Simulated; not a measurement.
# CdF2: the cell at several levels of theory

How does the equilibrium cell of CdF2 in the fluorite structure depend on the functional? It is relaxed with PBE and r2SCAN.

Code: an electronic-structure code. PAW datasets, plane waves, zero pressure. The values are computed, spin-unpolarised, and not measurements.

### 1 The system as given

This is the cell as the run starts from it, not yet at rest; its lengths are not the crystal's.

The symmetry is Fm-3m (No. 225, cubic); conventional cell a = 4.613 Å, 8.18 Å³ an atom. Cd has 8 F at 2.00 Å; F has 4 Cd at 2.00 Å.

Structure file:

```cif
data_structure
_symmetry_space_group_name_H-M 'P 1'
_symmetry_Int_Tables_number 1
_cell_length_a 3.2621
_cell_length_b 3.2621
_cell_length_c 3.2621
_cell_angle_alpha 60.000
_cell_angle_beta 60.000
_cell_angle_gamma 60.000
_cell_volume 24.55
loop_
_atom_site_label
_atom_site_type_symbol
_atom_site_fract_x
_atom_site_fract_y
_atom_site_fract_z
_atom_site_occupancy
Cd1 Cd 0.00000 0.00000 0.00000 1
F1 F 0.25000 0.25000 0.25000 1
F2 F 0.75000 0.75000 0.75000 1
```

### 2 PBE: cell and atoms

File input.yaml:

```yaml
crystal:
  lattice:
    - [0.0, 2.3066746671, 2.3066746671]
    - [2.3066746671, 0.0, 2.3066746671]
    - [2.3066746671, 2.3066746671, 0.0]
  atoms:
    - { symbol: Cd, position: [0.0, 0.0, 0.0] }
    - { symbol: F, position: [0.25, 0.25, 0.25] }
    - { symbol: F, position: [0.75, 0.75, 0.75] }
kpoints:
  mp_grid: { grid: [8, 8, 8] }
hamiltonian:
  xc: pbe
scf:
  occupations: { method: fermi_dirac, width: 0.02 }
relax:
  f_tol: 0.005
  cell: {}
```

Launch:

```bash
$ dft run input.yaml --threads 2 --pin off --max-ram 2211MiB --backend cpu --events-out ev --progress --plain --runs-dir out
```

The log of the run:

```text
Warning: RAYON_NUM_THREADS=2 ignored (pool sized by the plan → 2); use --threads N
Engine: dft, aarch64-unknown-linux-gnu
Pseudopotentials: kind: paw
Pseudopotential: Cd, paw, valence charge 20, recommended cutoff 420 eV (normal), Cd.paw
Pseudopotential: F, paw, valence charge 7, recommended cutoff 420 eV (normal), F.paw
Functional definition: PBE
  parameter kappa = 0.804
  parameter beta = 0.06672455060314922
  exchange = pbe_x(kappa = kappa, mu = beta*pi^2/3)
  correlation = pbe_c(beta = beta)
Crystal: 3 atoms, lattice volume = 24.546 Å³
Basis set: ecut = 420 eV, 531 PW (Γ), exchange–correlation on 48×48×48 points (8 copies of the dense FFT grid, shifted against one another)
Bands: 21, of which v1, the nominal top of the filled ones, is band 17 counted from 1 (16 counted from 0)
Symmetry: 48 space group operations
Space group: Fm-3m (ITA 225), of the structure as read, at distance tolerance 2.9e-5 Å
k-points: 29 of 512
Non-local potential: Cd, projectors of the file, l = 0: 3, l = 1: 2, l = 2: 2, l = 3: 1
Non-local potential: F, projectors of the file, l = 0: 2, l = 1: 2, l = 2: 1
PAW form: soft (Blöchl's): semilocal exchange-correlation on the pseudo side does not see the compensation charge
PAW one-centre angular grid: Cd, 590 points (default); XC on 64 Gauss nodes
PAW one-centre angular grid: F, 110 points (default); XC on 64 Gauss nodes
Initial density: superposition of atomic densities (neutral atoms: chi_scale 0, normalization atom), corrected by the library's trained network
Initial wavefunctions: pseudopotential atomic-orbital guess
Functional: x = pbe(κ = 0.804, μ = 0.2195149727645171), c = pbe(β = 0.06672455060314922)
SCF iter   1: F=—  HF=-9866.884384 eV  |F-HF|=—  |Δ(HF+E_count)|=         —  Δρ=5.16e-3  dr2=3.16e-3  ethr=1.77e-3  ⟨swp⟩=5.0  Hψ=2458  notcnv=0
preconditioner: auto → none  [insulator: Δε(μ)=4.542 eV  Ē_g=21.222 eV  σ=0.020 eV  W_gap=1.00  n_scr=14 (ndim 8)  ℏωp=38.2 eV  f_vac=0.064  D(μ)=0.00/eV (n_scr^D=0)  ε∞_Penn≈4.2]
SCF iter   2: F=—  HF=-9866.884296 eV  |F-HF|=—  |Δ(HF+E_count)|=   8.79e-5  Δρ=1.89e-3  dr2=2.51e-4  ethr=9.30e-6  ⟨swp⟩=2.1  Hψ=1329  notcnv=0
SCF iter   3: F=—  HF=-9866.884442 eV  |F-HF|=—  |Δ(HF+E_count)|=   1.46e-4  Δρ=7.12e-4  dr2=3.24e-5  ethr=7.38e-7  ⟨swp⟩=2.0  Hψ=1049  notcnv=0
SCF iter   4: F=—  HF=-9866.884880 eV  |F-HF|=—  |Δ(HF+E_count)|=   4.38e-4  Δρ=2.59e-4  dr2=7.65e-6  ethr=9.54e-8  ⟨swp⟩=2.0  Hψ=1053  notcnv=0
iter 5 did not close the SCF: its close was put off for the readings that it lacked (scf_convergence_deferred on its scf_iter line)
SCF iter   5: F=-9866.884883 eV  HF=-9866.884883 eV  |F-HF|=1.82e-7  |Δ(HF+E_count)|=   2.47e-6  Δρ=2.29e-5  dr2=2.86e-8  ethr=2.25e-8  ⟨swp⟩=2.1  Hψ=1043  notcnv=0
SCF iter   6: F=-9866.884883 eV  HF=-9866.884883 eV  |F-HF|=9.20e-10  |Δ(HF+E_count)|=   2.09e-7  Δρ=3.02e-6  dr2=8.88e-10  ethr=8.40e-11  ⟨swp⟩=2.1  Hψ=2167  notcnv=0
SCF 1 converged in 6 iterations: F = -9866.884883 eV  dr2 = 8.88e-10
relax step   1: F+E_penalty+E_count = -9866.88488288 eV  Δ(F+E_penalty+E_count) = +0.000e0 eV  max|allowed force component| = 6.168e-18 eV/Å  Δτ_max = 0.0000 Å  P = +167.337 GPa  Ω = 24.546 Å³  (6 SCF iters, dr2 threshold 1.00e-7 eV, accepted)
Crystal: 3 atoms, lattice volume = 28.346 Å³
Basis set: ecut = 420 eV, 537 PW (Γ), exchange–correlation on 48×48×48 points (8 copies of the dense FFT grid, shifted against one another)
Initial density: handed on by an earlier stage of this run
Initial wavefunctions: those handed on with the density
iter 1 solved again at ethr=5.55e-4 eV; its pass at ethr=3.10e-3 eV (dr2=1.89e-1 eV) is discarded
SCF iter   1: F=—  HF=-9869.802920 eV  |F-HF|=—  |Δ(HF+E_count)|=         —  Δρ=2.67e-2  dr2=1.85e-1  ethr=5.55e-4  ⟨swp⟩=1.0  Hψ=3313  notcnv=0
preconditioner: auto → none  [insulator: Δε(μ)=3.940 eV  Ē_g=19.419 eV  σ=0.020 eV  W_gap=1.00  n_scr=14 (ndim 8)  ℏωp=35.6 eV  f_vac=0.095  D(μ)=0.00/eV (n_scr^D=0)  ε∞_Penn≈4.4]
SCF iter   2: F=—  HF=-9869.731449 eV  |F-HF|=—  |Δ(HF+E_count)|=   7.15e-2  Δρ=1.01e-2  dr2=1.09e-2  ethr=5.44e-4  ⟨swp⟩=2.0  Hψ=1120  notcnv=0
SCF iter   3: F=—  HF=-9869.728754 eV  |F-HF|=—  |Δ(HF+E_count)|=   2.70e-3  Δρ=3.18e-3  dr2=1.82e-3  ethr=3.20e-5  ⟨swp⟩=2.5  Hψ=1316  notcnv=0
SCF iter   4: F=—  HF=-9869.728591 eV  |F-HF|=—  |Δ(HF+E_count)|=   1.63e-4  Δρ=1.49e-3  dr2=3.62e-4  ethr=5.34e-6  ⟨swp⟩=2.0  Hψ=982  notcnv=0
SCF iter   5: F=—  HF=-9869.728504 eV  |F-HF|=—  |Δ(HF+E_count)|=   8.73e-5  Δρ=2.18e-4  dr2=4.52e-6  ethr=1.07e-6  ⟨swp⟩=2.0  Hψ=969  notcnv=0
SCF iter   6: F=—  HF=-9869.729006 eV  |F-HF|=—  |Δ(HF+E_count)|=   5.03e-4  Δρ=2.40e-5  dr2=6.55e-8  ethr=8.82e-10  ⟨swp⟩=3.0  Hψ=2594  notcnv=0
SCF iter   7: F=-9869.729006 eV  HF=-9869.729006 eV  |F-HF|=6.62e-9  |Δ(HF+E_count)|=   3.60e-8  Δρ=6.59e-6  dr2=2.86e-9  ethr=1.93e-10  ⟨swp⟩=1.6  Hψ=2075  notcnv=0
SCF 2 converged in 7 iterations: F = -9869.729006 eV  dr2 = 2.86e-9
relax step   2: F+E_penalty+E_count = -9869.72900627 eV  Δ(F+E_penalty+E_count) = -2.844e0 eV  max|allowed force component| = 2.467e-17 eV/Å  Δτ_max = 0.0000 Å  P = +82.413 GPa  Ω = 28.346 Å³  energy of the carried Pulay correction = -1.864e-2 eV  (7 SCF iters, dr2 threshold 3.00e-7 eV, accepted)
Crystal: 3 atoms, lattice volume = 32.417 Å³
Basis set: ecut = 420 eV, 609 PW (Γ), exchange–correlation on 48×48×48 points (8 copies of the dense FFT grid, shifted against one another)
iter 1 solved again at ethr=4.59e-4 eV; its pass at ethr=3.10e-3 eV (dr2=1.56e-1 eV) is discarded
SCF iter   1: F=—  HF=-9871.142127 eV  |F-HF|=—  |Δ(HF+E_count)|=         —  Δρ=2.07e-2  dr2=1.50e-1  ethr=4.59e-4  ⟨swp⟩=1.0  Hψ=3321  notcnv=0
preconditioner: auto → none  [insulator: Δε(μ)=3.773 eV  Ē_g=18.106 eV  σ=0.020 eV  W_gap=1.00  n_scr=14 (ndim 8)  ℏωp=33.3 eV  f_vac=0.128  D(μ)=0.00/eV (n_scr^D=0)  ε∞_Penn≈4.4]
SCF iter   2: F=—  HF=-9871.082963 eV  |F-HF|=—  |Δ(HF+E_count)|=   5.92e-2  Δρ=1.04e-2  dr2=1.29e-2  ethr=4.40e-4  ⟨swp⟩=2.0  Hψ=1119  notcnv=0
SCF iter   3: F=—  HF=-9871.079644 eV  |F-HF|=—  |Δ(HF+E_count)|=   3.32e-3  Δρ=3.05e-3  dr2=2.14e-3  ethr=3.79e-5  ⟨swp⟩=2.6  Hψ=1351  notcnv=0
SCF iter   4: F=—  HF=-9871.079358 eV  |F-HF|=—  |Δ(HF+E_count)|=   2.87e-4  Δρ=1.64e-3  dr2=4.66e-4  ethr=6.30e-6  ⟨swp⟩=2.1  Hψ=957  notcnv=0
SCF iter   5: F=—  HF=-9871.079269 eV  |F-HF|=—  |Δ(HF+E_count)|=   8.86e-5  Δρ=2.00e-4  dr2=5.60e-6  ethr=1.37e-6  ⟨swp⟩=2.0  Hψ=1012  notcnv=0
SCF iter   6: F=—  HF=-9871.079743 eV  |F-HF|=—  |Δ(HF+E_count)|=   4.73e-4  Δρ=1.65e-5  dr2=3.77e-8  ethr=8.82e-10  ⟨swp⟩=3.0  Hψ=2603  notcnv=0
SCF iter   7: F=-9871.079743 eV  HF=-9871.079743 eV  |F-HF|=5.15e-9  |Δ(HF+E_count)|=   4.26e-8  Δρ=5.06e-6  dr2=2.07e-9  ethr=1.11e-10  ⟨swp⟩=2.0  Hψ=1783  notcnv=0
SCF 3 converged in 7 iterations: F = -9871.079743 eV  dr2 = 2.07e-9
relax step   3: F+E_penalty+E_count = -9871.07974256 eV  Δ(F+E_penalty+E_count) = -1.351e0 eV  max|allowed force component| = 5.474e-17 eV/Å  Δτ_max = 0.0000 Å  P = +29.458 GPa  Ω = 32.417 Å³  energy of the carried Pulay correction = -3.589e-2 eV  (7 SCF iters, dr2 threshold 3.00e-7 eV, accepted)
[... from here on, the SCF cycles and remarks between the steps are left out ...]
relax step   4: F+E_penalty+E_count = -9871.35021446 eV  Δ(F+E_penalty+E_count) = -2.705e-1 eV  max|allowed force component| = 3.778e-17 eV/Å  Δτ_max = 0.0000 Å  P = -2.634 GPa  Ω = 35.993 Å³  energy of the carried Pulay correction = -4.915e-2 eV  (7 SCF iters, dr2 threshold 3.00e-7 eV, accepted)
relax step   5: F+E_penalty+E_count = -9871.35405436 eV  Δ(F+E_penalty+E_count) = -3.840e-3 eV  max|allowed force component| = 4.298e-17 eV/Å  Δτ_max = 0.0000 Å  P = -0.043 GPa  Ω = 35.670 Å³  energy of the carried Pulay correction = -4.802e-2 eV  (5 SCF iters, dr2 threshold 3.00e-7 eV, accepted)
relax step   6: F+E_penalty+E_count = -9871.88610400 eV  Δ(F+E_penalty+E_count) = -5.320e-1 eV  max|allowed force component| = 4.318e-17 eV/Å  Δτ_max = 0.0000 Å  P = +18.922 GPa  Ω = 35.670 Å³  stress off target by 1.89e1 GPa  SCF on the basis re-selected at this cell (its energy is not comparable with the rows above)  (8 SCF iters)
relax step   7: F+E_penalty+E_count = -9872.07339139 eV  Δ(F+E_penalty+E_count) = -1.873e-1 eV  max|allowed force component| = 2.621e-17 eV/Å  Δτ_max = 0.0000 Å  P = +8.704 GPa  Ω = 38.057 Å³  energy of the carried Pulay correction = -1.438e-2 eV  (6 SCF iters, dr2 threshold 3.00e-7 eV, accepted)
relax step   8: F+E_penalty+E_count = -9872.12154593 eV  Δ(F+E_penalty+E_count) = -4.815e-2 eV  max|allowed force component| = 2.698e-17 eV/Å  Δτ_max = 0.0000 Å  P = +1.169 GPa  Ω = 40.357 Å³  energy of the carried Pulay correction = -3.615e-2 eV  (6 SCF iters, dr2 threshold 3.00e-7 eV, accepted)
relax step   9: F+E_penalty+E_count = -9872.11915185 eV  Δ(F+E_penalty+E_count) = +2.394e-3 eV  max|allowed force component| = 2.178e-17 eV/Å  Δτ_max = 0.0000 Å  P = +0.004 GPa  Ω = 40.738 Å³  energy of the carried Pulay correction = -3.993e-2 eV  (5 SCF iters, dr2 threshold 3.00e-7 eV, accepted)
relax step  10: F+E_penalty+E_count = -9872.16782365 eV  Δ(F+E_penalty+E_count) = -4.867e-2 eV  max|allowed force component| = 2.101e-17 eV/Å  Δτ_max = 0.0000 Å  P = +1.023 GPa  Ω = 40.738 Å³  stress off target by 1.02e0 GPa  SCF on the basis re-selected at this cell (its energy is not comparable with the rows above)  (7 SCF iters)
relax step  11: F+E_penalty+E_count = -9872.16771887 eV  Δ(F+E_penalty+E_count) = +1.048e-4 eV  max|allowed force component| = 3.392e-17 eV/Å  Δτ_max = 0.0000 Å  P = +0.211 GPa  Ω = 41.078 Å³  energy of the carried Pulay correction = -1.404e-3 eV  (5 SCF iters, dr2 threshold 3.00e-7 eV, accepted)
relax step  12: F+E_penalty+E_count = -9872.16741911 eV  Δ(F+E_penalty+E_count) = +2.998e-4 eV  max|allowed force component| = 2.390e-17 eV/Å  Δτ_max = 0.0000 Å  P = +0.018 GPa  Ω = 41.161 Å³  energy of the carried Pulay correction = -1.763e-3 eV  (5 SCF iters, dr2 threshold 1.11e-7 eV, accepted)
iter 1 solved again at ethr=2.29e-8 eV; its pass at ethr=3.10e-3 eV (dr2=7.78e-6 eV) is discarded
SCF iter   1: F=—  HF=-9872.169046 eV  |F-HF|=—  |Δ(HF+E_count)|=         —  Δρ=1.15e-4  dr2=7.93e-7  ethr=2.29e-8  ⟨swp⟩=3.0  Hψ=4257  notcnv=0
preconditioner: auto → none  [insulator: Δε(μ)=2.916 eV  Ē_g=16.170 eV  σ=0.020 eV  W_gap=1.00  n_scr=14 (ndim 8)  ℏωp=29.5 eV  f_vac=0.151  D(μ)=0.00/eV (n_scr^D=0)  ε∞_Penn≈4.3]
SCF iter   2: F=—  HF=-9872.169227 eV  |F-HF|=—  |Δ(HF+E_count)|=   1.80e-4  Δρ=4.88e-5  dr2=2.67e-7  ethr=2.33e-9  ⟨swp⟩=2.0  Hψ=986  notcnv=0
SCF iter   3: F=—  HF=-9872.169227 eV  |F-HF|=—  |Δ(HF+E_count)|=   1.44e-7  Δρ=2.59e-5  dr2=5.65e-8  ethr=7.84e-10  ⟨swp⟩=2.2  Hψ=829  notcnv=0
SCF iter   4: F=—  HF=-9872.169227 eV  |F-HF|=—  |Δ(HF+E_count)|=   3.12e-8  Δρ=3.47e-6  dr2=1.95e-9  ethr=1.66e-10  ⟨swp⟩=2.0  Hψ=986  notcnv=0
SCF iter   5: F=—  HF=-9872.169227 eV  |F-HF|=—  |Δ(HF+E_count)|=  1.87e-10  Δρ=9.81e-7  dr2=1.97e-10  ethr=5.74e-12  ⟨swp⟩=2.0  Hψ=986  notcnv=0
SCF iter   6: F=-9872.169227 eV  HF=-9872.169227 eV  |F-HF|=0.00e0  |Δ(HF+E_count)|=  3.64e-12  Δρ=2.37e-7  dr2=1.27e-11  ethr=1.00e-12  ⟨swp⟩=5.0  Hψ=2490  notcnv=0
SCF 13 converged in 6 iterations: F = -9872.169227 eV  dr2 = 1.27e-11
relax step  13: F+E_penalty+E_count = -9872.16922672 eV  Δ(F+E_penalty+E_count) = -1.808e-3 eV  max|allowed force component| = 2.274e-17 eV/Å  Δτ_max = 0.0000 Å  P = +0.035 GPa  Ω = 41.161 Å³  stress off target by 3.47e-2 GPa  SCF on the basis re-selected at this cell (its energy is not comparable with the rows above)  (6 SCF iters)
basis re-selected at this cell: Δ(F+E_penalty+E_count) = -1.808e-3 eV, ΔP = +0.017 GPa vs the last step (what re-selecting the basis moved, of the pressure what is left beyond the Pulay correction that the steps carried, after the strain that the cell walked since its last selection, with what the two solves' SCF thresholds leave and, on support functions, any second-order correction that the steps lacked; it is no measure of the basis error at this ecutwfc). This SCF's stress stands 3.47e-2 GPa from its target on what of the cell is left free (relax.cell.stress_tol is 5.00e-2 GPa) and its largest allowed force component is 2.27e-17 eV/Å (relax.f_tol is 5.00e-3 eV/Å): within both
SCF converged after 6 iterations
Free energy (F): -9872.169227 eV
Harris-Foulkes:  -9872.169227 eV  (|F-HF|=0.00e0)
Internal energy: -9872.169227 eV  (E = F + TS)
E sigma→0 (E₀):  -9872.169227 eV
Fermi energy:    7.168009 eV
--- Per-component energies (eV) ---
  E_band       = -505.227825
  E_kinetic    = 917.072319
  E_local      = -4337.817639  (includes V_loc(G=0)·N_el)
  E_nonlocal   = 183.931363
  E_hartree    = 1916.680194
  E_xc         = -334.811001
  E_vxc        = -424.106443  (∫ρ·V_xc dr)
  E_paw        = -4487.635751  (= ΣΔE_a)
  E_vpaw       = -677.671717  (= ΣTr[D̂ρ^β])
  E_aug_tail   = 0.004081  (compensation charges beyond the density's cutoff)
  E_ewald      = -3729.592792
  E_smearing   = -0.000000  (= −TS)
  E_closure    = 0.000000  (closes the sum)
  Σ components = -9872.169227   (vs F -9872.169227, Δ=0.00e0)
--- Forces (eV/Å), atoms counted from 1 ---
  atom   1  Cd    -0.00000000     0.00000000     0.00000000
  atom   2  F     -0.00000000    -0.00000000    -0.00000000
  atom   3  F      0.00000000     0.00000000     0.00000000
  max |Σ_I F_I| component: 4.63e-18 eV/Å
--- Stress (GPa, compression-positive) ---
        0.034729      -0.000000      -0.000000
       -0.000000       0.034729      -0.000000
       -0.000000      -0.000000       0.034729
  P = ⅓ Tr σ = 0.0347 GPa (0.347 kbar)
--- Relaxed structure (10 steps of the walk, 10 accepted, 3 SCFs on fresh bases) ---
  F+E_penalty+E_count = -9872.16922672 eV   max|allowed force component| = 2.274e-17 eV/Å   (the final SCF, on the basis selected at the relaxed cell)
  cell:  # Å, volume = 41.1606 Å³
    - [4.967988551313921e-34, 2.7404197563817676, 2.7404197563817676]
    - [2.7404197563817676, -6.576215349196592e-34, 2.7404197563817676]
    - [2.7404197563817676, 2.7404197563817676, 3.232376633368143e-34]
  atoms:
    - { symbol: Cd, position: [1.624713564379245e-33, -1.1542003669414961e-33, -7.396299746852871e-34] }
    - { symbol: F, position: [0.25, 0.25, 0.25] }
    - { symbol: F, position: [0.75, 0.75, 0.75] }
```

It took 15 s on 2 threads of Arm Neoverse N1, shared host; peak memory 0.31 GiB.

Ionic steps:

| step | energy change (meV/atom) | largest force (eV/Å) | pressure (GPa) | volume (Å³/atom) |
| --- | --- | --- | --- | --- |
| 1 | 0.0 | 0.0000 | 167.34 | 8.182 |
| 2 | -948.0 | 0.0000 | 82.41 | 9.449 |
| 3 | -1398.3 | 0.0000 | 29.46 | 10.806 |
| 4 | -1488.4 | 0.0000 | -2.63 | 11.998 |
| 5 | -1489.7 | 0.0000 | -0.04 | 11.890 |
| 6 | -1667.1 | 0.0000 | 18.92 | 11.890 |
| 7 | -1729.5 | 0.0000 | 8.70 | 12.686 |
| 8 | -1745.6 | 0.0000 | 1.17 | 13.452 |
| 9 | -1744.8 | 0.0000 | 0.00 | 13.579 |
| 10 | -1761.0 | 0.0000 | 1.02 | 13.579 |
| 11 | -1760.9 | 0.0000 | 0.21 | 13.693 |
| 12 | -1760.8 | 0.0000 | 0.02 | 13.720 |
| 13 | -1761.4 | 0.0000 | 0.03 | 13.720 |

Steps 6, 10, 13 solve the same cell on a plane-wave basis chosen anew, so the energy can jump there without a move.

The table lists every geometry solved, with passes on a fresh basis, whose energies don't compare exactly with the rows above.

|  | before | after | change |
| --- | --- | --- | --- |
| a (Å) | 4.613 | 5.481 | +18.80 % |
| volume (Å³/atom) | 8.182 | 13.720 | +67.68 % |
| shortest distance (Å) | 1.998 | 2.373 | +18.80 % |
| space group | Fm-3m | Fm-3m | same |

(Part 1 of 2 ends here.)
